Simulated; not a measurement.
# GdScOs3: one candidate of a structure search

The task: take a trial cell of GdScOs3 to zero force and stress.

Program: an electronic-structure code. Level of theory: DFT PBE, scalar-relativistic, plane waves, PAW. These are calculated values, not measurements.

1 further run of the same task is left out (it didn't finish).

## 1. The structure to begin with

The structure is cubic, space group Pm-3m (No. 221). The conventional cell has a = 4.448 Å, b = 4.448 Å, c = 4.448 Å, α = 90.00°, β = 90.00°, γ = 90.00°. Gd (site symmetry m-3m) is surrounded by 6 Os at 2.22 Å. Sc (site symmetry m-3m) has 12 Os at 3.15 Å in its first shell of neighbours. Os (site symmetry 4/mmm) is surrounded by 2 Gd at 2.22 Å.

Coordinates:

```
Gd Sc Os
1.0
     4.44825    0.00000    0.00000
     0.00000    4.44825    0.00000
     0.00000    0.00000    4.44825
Gd Sc Os
1 1 3
Direct
  0.50000 0.50000 0.50000
  0.00000 0.00000 0.00000
  0.00000 0.50000 0.50000
  0.50000 0.00000 0.50000
  0.50000 0.50000 0.00000
```

The cell is invented: species swapped into a database cell of NdBRh3 (Pm-3m, No. 221), with Sc on the Nd sites, Gd on the B sites and Os on the Rh sites. The dimensions are guesses.

## 2. A first look at the guess

Input file input.yaml:

```yaml
crystal:
  lattice:
    - [4.44824587, 0.0, 0.0]
    - [0.0, 4.44824587, 0.0]
    - [0.0, 0.0, 4.44824587]
  atoms:
    - { symbol: Gd, position: [0.5, 0.5, 0.5], spin: 7.0 }
    - { symbol: Sc, position: [0.0, 0.0, 0.0] }
    - { symbol: Os, position: [0.0, 0.5, 0.5] }
    - { symbol: Os, position: [0.5, 0.0, 0.5] }
    - { symbol: Os, position: [0.5, 0.5, 0.0] }
basis:
  ecutwfc: 420
kpoints:
  mp_grid: { grid: [4, 4, 4] }
hamiltonian:
  xc: pbe
scf:
  occupations: { method: gaussian, width: 0.1 }
  lower_state_search: "off"
output:
  forces: true
  stress: true
  eigenvalues: true
  populations: true
magnetization:
  spin_polarized: true
```

Started as:

```
$ dft run input.yaml --threads 1 --pin off --max-ram 2560MiB --backend cpu --events-out ev --progress --plain --runs-dir out
```

Log, shortened:

```text
[...]
SCF converged after 20 iterations
an eigenvalue changed by more than its tolerance at an iteration that met the thresholds in force, so the SCF went on 1 time: the last check found none over its tolerance
Magnetization: 6.6029 μB (41.8015 up, 35.1985 down)
Absolute magnetization: 6.8729 μB (∫|ρ↑−ρ↓|, with the PAW one-centre terms)
Spin contamination: 0.2759 ħ² per cell (⟨S²⟩ above its minimum at these occupations)
Per-site moments (μB) at R_I (Å): [(6.205637245178172, 0.9174507106875001), (0.08569841308529608, 1.2974712378630973), (-0.017368124753722333, 0.9174507106875001), (-0.017368124753722406, 0.9174507106875001), (-0.017368124753721972, 0.9174507106875001)]
Free energy (F): -45609.360472 eV
[...]
E sigma→0 (E₀):  -45609.353209 eV
Entropy (-TS):   -0.014526 eV (-2.905 meV/atom)
Fermi energy:    19.129845 eV
[...]
--- Forces (eV/Å), atoms counted from 1 ---
  atom   1  Gd     0.00000000     0.00000000     0.00000000
  atom   2  Sc    -0.00000000     0.00000000     0.00000000
  atom   3  Os     0.00000000     0.00000000    -0.00000000
  atom   4  Os     0.00000000    -0.00000000    -0.00000000
  atom   5  Os    -0.00000000    -0.00000000     0.00000000
[...]
--- Stress (GPa, compression-positive) ---
       38.203645       0.000000       0.000000
        0.000000      38.203645       0.000000
        0.000000       0.000000      38.203645
  P = ⅓ Tr σ = 38.2036 GPa (382.036 kbar)
--- Band table (eV; the first three rows and the last of 20) ---
[...]
--- Löwdin populations: 5 sites ---
  site symbol       q [e]    m [muB]
     0     Gd     19.5030     6.3754
     1     Sc     10.3210     0.1376
     2     Os     15.6053     0.0273
     3     Os     15.6053     0.0273
     4     Os     15.6053     0.0273
  spilling = 0.004675 (of n_electrons = 77.000000)
```

It took 19 s on 1 thread of Intel Xeon Platinum 8259CL at 2.50GHz (Skylake/Cascade Lake), shared host; peak memory 0.49 GiB.

Site by site:

| atom | moment in the atom's sphere (μB) | Löwdin electrons |
| --- | --- | --- |
| Gd1 | 6.21 | 19.50 |
| Sc2 | 0.09 | 10.32 |
| Os3 | -0.02 | 15.61 |
| Os4 | -0.02 | 15.61 |
| Os5 | -0.02 | 15.61 |

The Löwdin counts miss 0.36 of the 77 electrons, which the atomic orbitals do not span, so they are no charges.

From the probe: pressure 38.2 GPa, largest force 0.00 eV/Å, gap on this mesh none (metal). A cheap, loose relaxation comes first.

## 3. Rough relaxation on the coarse mesh

Changes to input.yaml since step 2:

```diff
@@ -27 +27,6 @@
   spin_polarized: true
+relax:
+  adjacent_minimum: "off"
+  f_tol: 0.04
+  max_steps: 70
+  cell: { stress_tol: 0.4 }
```

Started as:

```
$ dft run input.yaml --threads 1 --pin off --max-ram 2560MiB --backend cpu --events-out ev --progress --plain --runs-dir out
```

Log:

```text
Warning: RAYON_NUM_THREADS=1 ignored (pool sized by the plan → 1); use --threads N
Gd: projections on atomic orbitals take those of the free atom [Kr 4d10] 4f7 5s2 5p6 5d1 6s2, of charge +0.00 (hamiltonian.pseudopotentials.projection_atoms); the dataset's partial waves leave at most 2.5e-4 of an orbital's norm unspanned inside its sphere
Engine: dft, x86_64-unknown-linux-gnu
Pseudopotentials: kind: paw
Pseudopotential: Gd, paw, valence charge 18, recommended cutoff 420 eV (normal), Gd.paw
Pseudopotential: Sc, paw, valence charge 11, recommended cutoff 420 eV (normal), Sc.paw
Pseudopotential: Os, paw, valence charge 16, recommended cutoff 420 eV (normal), Os.paw
Functional definition: PBE
  parameter kappa = 0.804
  parameter beta = 0.06672455060314922
  exchange = pbe_x(kappa = kappa, mu = beta*pi^2/3)
  correlation = pbe_c(beta = beta)
Crystal: 5 atoms, lattice volume = 88.017 Å³
Basis set: ecut = 420 eV, 1743 PW (Γ), exchange–correlation on 60×60×60 points (8 copies of the dense FFT grid, shifted against one another)
Bands: 51, of which v1, the nominal top of the filled ones, is band 39 counted from 1 (38 counted from 0)
Symmetry: 48 space group operations
Space group: Pm-3m (ITA 221), of the structure as read, at distance tolerance 4.4e-5 Å
Magnetic group: BNS 221.92 (UNI 1594), of the structure as read, at distance tolerance 4.4e-5 Å
k-points: 10 of 64
Non-local potential: Gd, projectors of the file, l = 0: 3, l = 1: 2, l = 2: 2, l = 3: 3
Non-local potential: Sc, projectors of the file, l = 0: 3, l = 1: 2, l = 2: 3, l = 3: 1
Non-local potential: Os, projectors of the file, l = 0: 3, l = 1: 2, l = 2: 2, l = 3: 1
PAW form: soft (Blöchl's): semilocal exchange-correlation on the pseudo side does not see the compensation charge
PAW one-centre angular grid: Gd, 590 points (default); XC on 64 Gauss nodes
PAW one-centre angular grid: Sc, 590 points (default); XC on 64 Gauss nodes
PAW one-centre angular grid: Os, 590 points (default); XC on 64 Gauss nodes
Initial density: superposition of atomic densities (chi_scale 0.1, normalization cell, long waves kept (reshape's long-wave potential 0.00 eV rms))
Starting moments: Σ|m| = 7 μB on 1 of 5 sites
Initial wavefunctions: pseudopotential atomic-orbital guess
Functional: x = pbe(κ = 0.804, μ = 0.2195149727645171), c = pbe(β = 0.06672455060314922)
SCF iter   1: F=—  HF=-45612.582904 eV  |F-HF|=—  |Δ(HF+E_count)|=         —  Δρ=1.32e-1 (↑1.29e-1 ↓1.32e-1)  dr2=8.76e1  dr2_m=2.67e0  M=5.180 μB ∫|m|=5.197 μB  β_m=0.06  ethr=3.10e-3  ⟨swp⟩=5.5  Hψ=3826  notcnv=0  defer=1
Mixer restart at iter 1: flushing history
preconditioner: auto → Kerker (q_TF=auto, 2.668 Å⁻¹)  [metal: Δε(μ)=0.014 eV  Ē_g=10.679 eV  σ=0.100 eV  W_gap=0.08  n_scr=26 (ndim 8)  ℏωp=27.7 eV  f_vac=0.000  D(μ)=9.42/eV (n_scr^D=122)]
spin=Collinear: Kerker preconditioning applied to the charge; magnetization (m = ρ↑ − ρ↓) channel mixes plain (no charge-response kernel on spin).
SCF iter   2: F=—  HF=-45610.614194 eV  |F-HF|=—  |Δ(HF+E_count)|=    1.97e0  Δρ=1.13e-1 (↑9.83e-2 ↓1.13e-1)  dr2=1.41e1  dr2_m=7.69e0  M=6.093 μB ∫|m|=6.267 μB  β_m=0.70  ethr=3.10e-3  ⟨swp⟩=2.7  Hψ=1598  notcnv=0  defer=59
Mixer restart at iter 2: flushing history
SCF iter   3: F=—  HF=-45609.365936 eV  |F-HF|=—  |Δ(HF+E_count)|=    1.25e0  Δρ=7.00e-2 (↑3.66e-2 ↓7.00e-2)  dr2=6.80e0  dr2_m=1.52e0  M=6.157 μB ∫|m|=6.364 μB  β_m=1.00  ethr=3.10e-3  ⟨swp⟩=2.6  Hψ=1884  notcnv=0  defer=75
SCF iter   4: F=—  HF=-45609.290115 eV  |F-HF|=—  |Δ(HF+E_count)|=   7.58e-2  Δρ=1.41e-1 (↑4.58e-2 ↓1.41e-1)  dr2=4.44e1  dr2_m=1.94e0  M=5.381 μB ∫|m|=5.384 μB  β_m=0.08  ethr=3.10e-3  ⟨swp⟩=3.7  Hψ=2005  notcnv=0  defer=81
Mixer restart at iter 4: flushing history
SCF iter   5: F=—  HF=-45607.986395 eV  |F-HF|=—  |Δ(HF+E_count)|=    1.30e0  Δρ=3.49e-2 (↑1.76e-2 ↓3.49e-2)  dr2=1.84e0  dr2_m=3.49e-1  M=6.431 μB ∫|m|=6.579 μB  β_m=0.46  ethr=3.10e-3  ⟨swp⟩=3.0  Hψ=1776  notcnv=0  defer=73
Mixer restart at iter 5: flushing history
SCF iter   6: F=—  HF=-45608.086695 eV  |F-HF|=—  |Δ(HF+E_count)|=   1.00e-1  Δρ=2.21e-2 (↑1.66e-2 ↓2.21e-2)  dr2=1.57e0  dr2_m=1.61e-1  M=6.487 μB ∫|m|=6.583 μB  β_m=1.00  ethr=2.39e-3  ⟨swp⟩=2.0  Hψ=1290  notcnv=0  defer=74
SCF iter   7: F=—  HF=-45608.434675 eV  |F-HF|=—  |Δ(HF+E_count)|=   3.48e-1  Δρ=1.82e-2 (↑1.20e-2 ↓1.82e-2)  dr2=7.91e-1  dr2_m=1.58e-2  M=6.573 μB ∫|m|=6.729 μB  β_m=1.00  ethr=2.04e-3  ⟨swp⟩=2.6  Hψ=1214  notcnv=0  defer=71
SCF iter   8: F=—  HF=-45608.762566 eV  |F-HF|=—  |Δ(HF+E_count)|=   3.28e-1  Δρ=1.08e-2 (↑7.79e-3 ↓1.08e-2)  dr2=2.96e-1  dr2_m=4.83e-3  M=6.565 μB ∫|m|=6.836 μB  β_m=0.30  ethr=1.03e-3  ⟨swp⟩=3.1  Hψ=1850  notcnv=0  defer=78
Mixer restart at iter 8: flushing history
spin-set hold released at iteration 8 (site moments contracting): the magnetisation degrees of freedom join the quasi-Newton model from the next iteration; the mixer history was flushed
SCF iter   9: F=—  HF=-45609.067409 eV  |F-HF|=—  |Δ(HF+E_count)|=   3.05e-1  Δρ=9.60e-3 (↑9.60e-3 ↓2.37e-3)  dr2=1.10e-1  dr2_m=1.66e-2  M=6.615 μB ∫|m|=6.771 μB  β_m=0.65  ethr=3.85e-4  ⟨swp⟩=2.5  Hψ=1748  notcnv=0  defer=82
SCF iter  10: F=—  HF=-45609.476000 eV  |F-HF|=—  |Δ(HF+E_count)|=   4.09e-1  Δρ=2.42e-2 (↑2.42e-2 ↓1.71e-2)  dr2=1.59e0  dr2_m=1.84e-2  M=6.454 μB ∫|m|=6.883 μB  β_m=0.61  ethr=1.43e-4  ⟨swp⟩=3.3  Hψ=2175  notcnv=0  defer=88
SCF iter  11: F=—  HF=-45609.359081 eV  |F-HF|=—  |Δ(HF+E_count)|=   1.17e-1  Δρ=3.79e-3 (↑3.79e-3 ↓3.40e-3)  dr2=3.12e-3  dr2_m=9.66e-3  M=6.609 μB ∫|m|=6.850 μB  β_m=0.62  ethr=1.43e-4  ⟨swp⟩=2.6  Hψ=1872  notcnv=0  defer=88
SCF iter  12: F=—  HF=-45609.359090 eV  |F-HF|=—  |Δ(HF+E_count)|=   9.23e-6  Δρ=2.44e-3 (↑2.44e-3 ↓1.45e-3)  dr2=1.97e-3  dr2_m=2.86e-3  M=6.609 μB ∫|m|=6.853 μB  β_m=0.81  ethr=4.06e-6  ⟨swp⟩=1.9  Hψ=1484  notcnv=0  defer=88
SCF iter  13: F=—  HF=-45609.359578 eV  |F-HF|=—  |Δ(HF+E_count)|=   4.88e-4  Δρ=8.55e-4 (↑4.54e-4 ↓8.55e-4)  dr2=1.55e-3  dr2_m=4.42e-5  M=6.606 μB ∫|m|=6.858 μB  β_m=0.72  ethr=2.56e-6  ⟨swp⟩=2.1  Hψ=1365  notcnv=0  defer=88
SCF iter  14: F=—  HF=-45609.359401 eV  |F-HF|=—  |Δ(HF+E_count)|=   1.77e-4  Δρ=3.63e-4 (↑3.63e-4 ↓7.79e-5)  dr2=1.57e-4  dr2_m=2.81e-5  M=6.605 μB ∫|m|=6.860 μB  β_m=0.76  ethr=2.01e-6  ⟨swp⟩=1.9  Hψ=1046  notcnv=0  defer=88
SCF iter  15: F=—  HF=-45609.359385 eV  |F-HF|=—  |Δ(HF+E_count)|=   1.59e-5  Δρ=1.10e-4 (↑1.10e-4 ↓2.17e-5)  dr2=1.09e-5  dr2_m=2.53e-6  M=6.603 μB ∫|m|=6.863 μB  β_m=0.88  ethr=2.05e-7  ⟨swp⟩=2.0  Hψ=1343  notcnv=0  defer=88
SCF iter  16: F=—  HF=-45609.360473 eV  |F-HF|=—  |Δ(HF+E_count)|=   1.09e-3  Δρ=9.74e-5 (↑9.74e-5 ↓2.36e-5)  dr2=1.09e-5  dr2_m=1.43e-6  M=6.603 μB ∫|m|=6.863 μB  β_m=0.94  ethr=1.42e-8  ⟨swp⟩=2.1  Hψ=1647  notcnv=0  defer=87
SCF iter  17: F=—  HF=-45609.360472 eV  |F-HF|=—  |Δ(HF+E_count)|=   9.20e-7  Δρ=2.95e-5 (↑2.95e-5 ↓1.18e-5)  dr2=5.29e-7  dr2_m=2.90e-7  M=6.603 μB ∫|m|=6.863 μB  β_m=0.90  ethr=1.41e-8  ⟨swp⟩=1.9  Hψ=1082  notcnv=0  defer=87
SCF iter  18: F=—  HF=-45609.360472 eV  |F-HF|=—  |Δ(HF+E_count)|=   1.58e-8  Δρ=1.38e-5 (↑1.38e-5 ↓5.60e-6)  dr2=9.04e-8  dr2_m=6.93e-8  M=6.603 μB ∫|m|=6.863 μB  β_m=0.86  ethr=1.30e-10  ⟨swp⟩=10.8  Hψ=4642  notcnv=0
iter 19 did not close the SCF: its close was put off until two iterations running show no level that it waits for move by more than its bar (scf_convergence_deferred on its scf_iter line)
SCF iter  19: F=-45609.360472 eV  HF=-45609.360472 eV  |F-HF|=1.58e-8  |Δ(HF+E_count)|=  3.49e-10  Δρ=1.86e-6 (↑1.86e-6 ↓1.61e-6)  dr2=1.06e-8  dr2_m=1.21e-10  M=6.603 μB ∫|m|=6.863 μB  β_m=0.72  ethr=1.17e-10  ⟨swp⟩=4.2  Hψ=2988  notcnv=0
SCF iter  20: F=-45609.360472 eV  HF=-45609.360472 eV  |F-HF|=6.18e-10  |Δ(HF+E_count)|=  8.29e-10  Δρ=3.89e-7 (↑3.78e-7 ↓3.89e-7)  dr2=5.23e-10  dr2_m=1.16e-11  M=6.603 μB ∫|m|=6.863 μB  ethr=1.37e-11  ⟨swp⟩=1.6  Hψ=2500  notcnv=0
SCF 1 converged in 20 iterations: F = -45609.360472 eV  dr2 = 5.23e-10
relax step   1: F+E_penalty+E_count = -45609.36047222 eV  Δ(F+E_penalty+E_count) = +0.000e0 eV  max|allowed force component| = 1.048e-28 eV/Å  Δτ_max = 0.0000 Å  P = +38.204 GPa  Ω = 88.017 Å³  (20 SCF iters, dr2 threshold 1.00e-7 eV, accepted)
[... 23 lines left out ...]
relax step   2: F+E_penalty+E_count = -45611.19341024 eV  Δ(F+E_penalty+E_count) = -1.833e0 eV  max|allowed force component| = 6.900e-29 eV/Å  Δτ_max = 0.0000 Å  P = +8.737 GPa  Ω = 101.527 Å³  energy of the carried Pulay correction = -6.070e-3 eV  (12 SCF iters, dr2 threshold 5.00e-7 eV, accepted)
[... 15 lines left out ...]
relax step   3: F+E_penalty+E_count = -45611.35176750 eV  Δ(F+E_penalty+E_count) = -1.584e-1 eV  max|allowed force component| = 2.096e-29 eV/Å  Δτ_max = 0.0000 Å  P = +2.154 GPa  Ω = 106.360 Å³  energy of the carried Pulay correction = -8.037e-3 eV  (9 SCF iters, dr2 threshold 5.00e-7 eV, accepted)
[... 14 lines left out ...]
relax step   4: F+E_penalty+E_count = -45611.36325544 eV  Δ(F+E_penalty+E_count) = -1.149e-2 eV  max|allowed force component| = 1.368e-29 eV/Å  Δτ_max = 0.0000 Å  P = -0.159 GPa  Ω = 108.370 Å³  energy of the carried Pulay correction = -8.828e-3 eV  (9 SCF iters, dr2 threshold 5.00e-7 eV, accepted)
[... 14 lines left out ...]
relax step   5: F+E_penalty+E_count = -45611.38012777 eV  Δ(F+E_penalty+E_count) = -1.687e-2 eV  max|allowed force component| = 3.144e-29 eV/Å  Δτ_max = 0.0000 Å  P = +0.146 GPa  Ω = 108.370 Å³  stress off target by 1.46e-1 GPa  SCF on the basis re-selected at this cell (its energy is not comparable with the rows above)  (8 SCF iters)
basis re-selected at this cell: Δ(F+E_penalty+E_count) = -1.687e-2 eV, ΔP = +0.305 GPa vs the last step (what re-selecting the basis moved, of the pressure what is left beyond the Pulay correction that the steps carried, after the strain that the cell walked since its last selection, with what the two solves' SCF thresholds leave and, on support functions, any second-order correction that the steps lacked; it is no measure of the basis error at this ecutwfc). The dense FFT grid was sized anew with the basis: this SCF ran on 32×32×32 points, the steps before it on 30×30×30, so part of this shift can come from that change (see relax.cell in the input reference). This SCF's stress stands 1.46e-1 GPa from its target on what of the cell is left free (relax.cell.stress_tol is 4.00e-1 GPa) and its largest allowed force component is 3.14e-29 eV/Å (relax.f_tol is 4.00e-2 eV/Å): within both
SCF converged after 8 iterations
Magnetization: 6.6642 μB (41.8321 up, 35.1679 down)
Absolute magnetization: 7.1737 μB (∫|ρ↑−ρ↓|, with the PAW one-centre terms)
Spin contamination: 0.3680 ħ² per cell (⟨S²⟩ above its minimum at these occupations)
Per-site moments (μB) at R_I (Å): [(6.5119704837545545, 0.9833247454237386), (0.07004787765872425, 1.390631191195322), (-0.06214119706129497, 0.9833247454237386), (-0.06214119706129516, 0.9833247454237386), (-0.06214119706129542, 0.9833247454237386)]
Free energy (F): -45611.380128 eV
Harris-Foulkes:  -45611.380128 eV  (|F-HF|=8.73e-11)
Internal energy: -45611.355140 eV  (E = F + TS)
E sigma→0 (E₀):  -45611.367634 eV
Entropy (-TS):   -0.024988 eV (-4.998 meV/atom)
Fermi energy:    14.663614 eV
--- Per-component energies (eV) ---
  E_band       = -759.983551
  E_kinetic    = 2373.480589
  E_local      = -7713.456017  (includes V_loc(G=0)·N_el)
  E_nonlocal   = 364.855977
  E_hartree    = 3149.780897
  E_xc         = -1137.708550
  E_vxc        = -1234.085725  (∫ρ·V_xc dr)
  E_paw        = -34440.855349  (= ΣΔE_a)
  E_vpaw       = -850.340142  (= ΣTr[D̂ρ^β])
  E_aug_tail   = -0.000177  (compensation charges beyond the density's cutoff)
  E_ewald      = -8207.452510
  E_smearing   = -0.024988  (= −TS)
  E_closure    = -0.000000  (closes the sum)
  Σ components = -45611.380128   (vs F -45611.380128, Δ=0.00e0)
--- Forces (eV/Å), atoms counted from 1 ---
  atom   1  Gd     0.00000000    -0.00000000     0.00000000
  atom   2  Sc     0.00000000     0.00000000    -0.00000000
  atom   3  Os     0.00000000     0.00000000     0.00000000
  atom   4  Os     0.00000000     0.00000000     0.00000000
  atom   5  Os    -0.00000000     0.00000000     0.00000000
  max |Σ_I F_I| component: 6.37e-29 eV/Å
--- Stress (GPa, compression-positive) ---
        0.145649       0.000000       0.000000
       -0.000000       0.145649       0.000000
        0.000000       0.000000       0.145649
  P = ⅓ Tr σ = 0.1456 GPa (1.456 kbar)
--- Band table (eV; the first three rows and the last of 20) ---
  k-point 0 ↑: bands = ["-70.7822", "-70.7773", "-70.7773", "-35.7785", "-30.7092", "-30.7092", "-30.7092", "-30.0991", "-30.0991", "-30.0991", "-30.0917", "-30.0917", "-30.0917", "-28.7645", "-14.3151", "-14.3151", "-14.3151", "-6.3773", "-6.3773", "-6.3773", "8.5870", "10.0491", "10.0491", "10.0491", "10.4430", "10.4430", "11.7969", "11.7969", "11.8726", "11.8726", "11.8726", "11.8925", "11.8925", "11.8925", "11.9089", "12.4131", "13.6263", "13.6263", "13.6263", "15.0542", "15.0542", "15.0542", "15.4201", "16.1957", "16.1957", "16.7095", "16.7095", "16.7095", "17.1350", "17.1350", "17.1350"]
[... 3 lines left out ...]
--- Relaxed structure (4 steps of the walk, 4 accepted, 1 SCFs on fresh bases) ---
  F+E_penalty+E_count = -45611.38012777 eV   max|allowed force component| = 3.144e-29 eV/Å   (the final SCF, on the basis selected at the relaxed cell)
  cell:  # Å, volume = 108.3700 Å³
    - [4.767635129327217, -2.8246972517679455e-33, 3.402476235084116e-33]
    - [-2.8246972517679455e-33, 4.767635129327217, -2.5679065925163143e-34]
    - [3.402476235084116e-33, -2.5679065925163143e-34, 4.767635129327217]
  atoms:
    - { symbol: Gd, position: [0.5, 0.5, 0.5] }
    - { symbol: Sc, position: [-5.750301985498196e-37, -6.370432595884545e-37, -7.44156727974548e-37] }
    - { symbol: Os, position: [-4.6340668971282505e-36, 0.5, 0.5] }
    - { symbol: Os, position: [0.5, 8.00532237750834e-37, 0.5] }
    - { symbol: Os, position: [0.5, 0.5, 1.5785142713892766e-37] }
--- Löwdin populations: 5 sites ---
  site symbol       q [e]    m [muB]
     0     Gd     19.1955     6.6928
     1     Sc     10.2324     0.1045
     2     Os     15.7265    -0.0455
     3     Os     15.7265    -0.0455
     4     Os     15.7265    -0.0455
  spilling = 0.005100 (of n_electrons = 77.000000)
```

It took 60 s on 1 thread of Intel Xeon Platinum 8259CL at 2.50GHz (Skylake/Cascade Lake), shared host; peak memory 0.55 GiB.

Step by step:

| step | energy from step 1 (eV/cell) | largest force component (eV/Å) | pressure (GPa) | volume (Å³) |
| --- | --- | --- | --- | --- |
| 1 | 0.0000 | 0.0000 | 38.20 | 88.02 |
| 2 | -1.8329 | 0.0000 | 8.74 | 101.53 |
| 3 | -1.9913 | 0.0000 | 2.15 | 106.36 |
| 4 | -2.0028 | 0.0000 | -0.16 | 108.37 |
| 5 | -2.0197 | 0.0000 | 0.15 | 108.37 |

Step 1 is the start. Step 5 repeats the geometry before it on a plane-wave basis chosen anew for that cell, so its energy need not be comparable with the rows above.

|  | before | after | change |
| --- | --- | --- | --- |
| a (Å) | 4.448 | 4.768 | +7.2 % |
| b (Å) | 4.448 | 4.768 | +7.2 % |
| c (Å) | 4.448 | 4.768 | +7.2 % |
| volume (Å³/atom) | 17.60 | 21.67 | +23.1 % |
| shortest distance (Å) | 2.224 | 2.384 | +7.2 % |
| space group (0.01 Å) | Pm-3m | Pm-3m | same |

Forces and stress were held to the start's 48 operations: a distortion of lower symmetry was not tested.

By site:

| atom | moment in the atom's sphere (μB) | Löwdin electrons |
| --- | --- | --- |
| Gd1 | 6.51 | 19.20 |
| Sc2 | 0.07 | 10.23 |
| Os3 | -0.06 | 15.73 |
| Os4 | -0.06 | 15.73 |
| Os5 | -0.06 | 15.73 |

The Löwdin counts miss 0.39 of the 77 electrons, which the atomic orbitals do not span, so they are no charges.

(Part 1 of 2 ends here.)
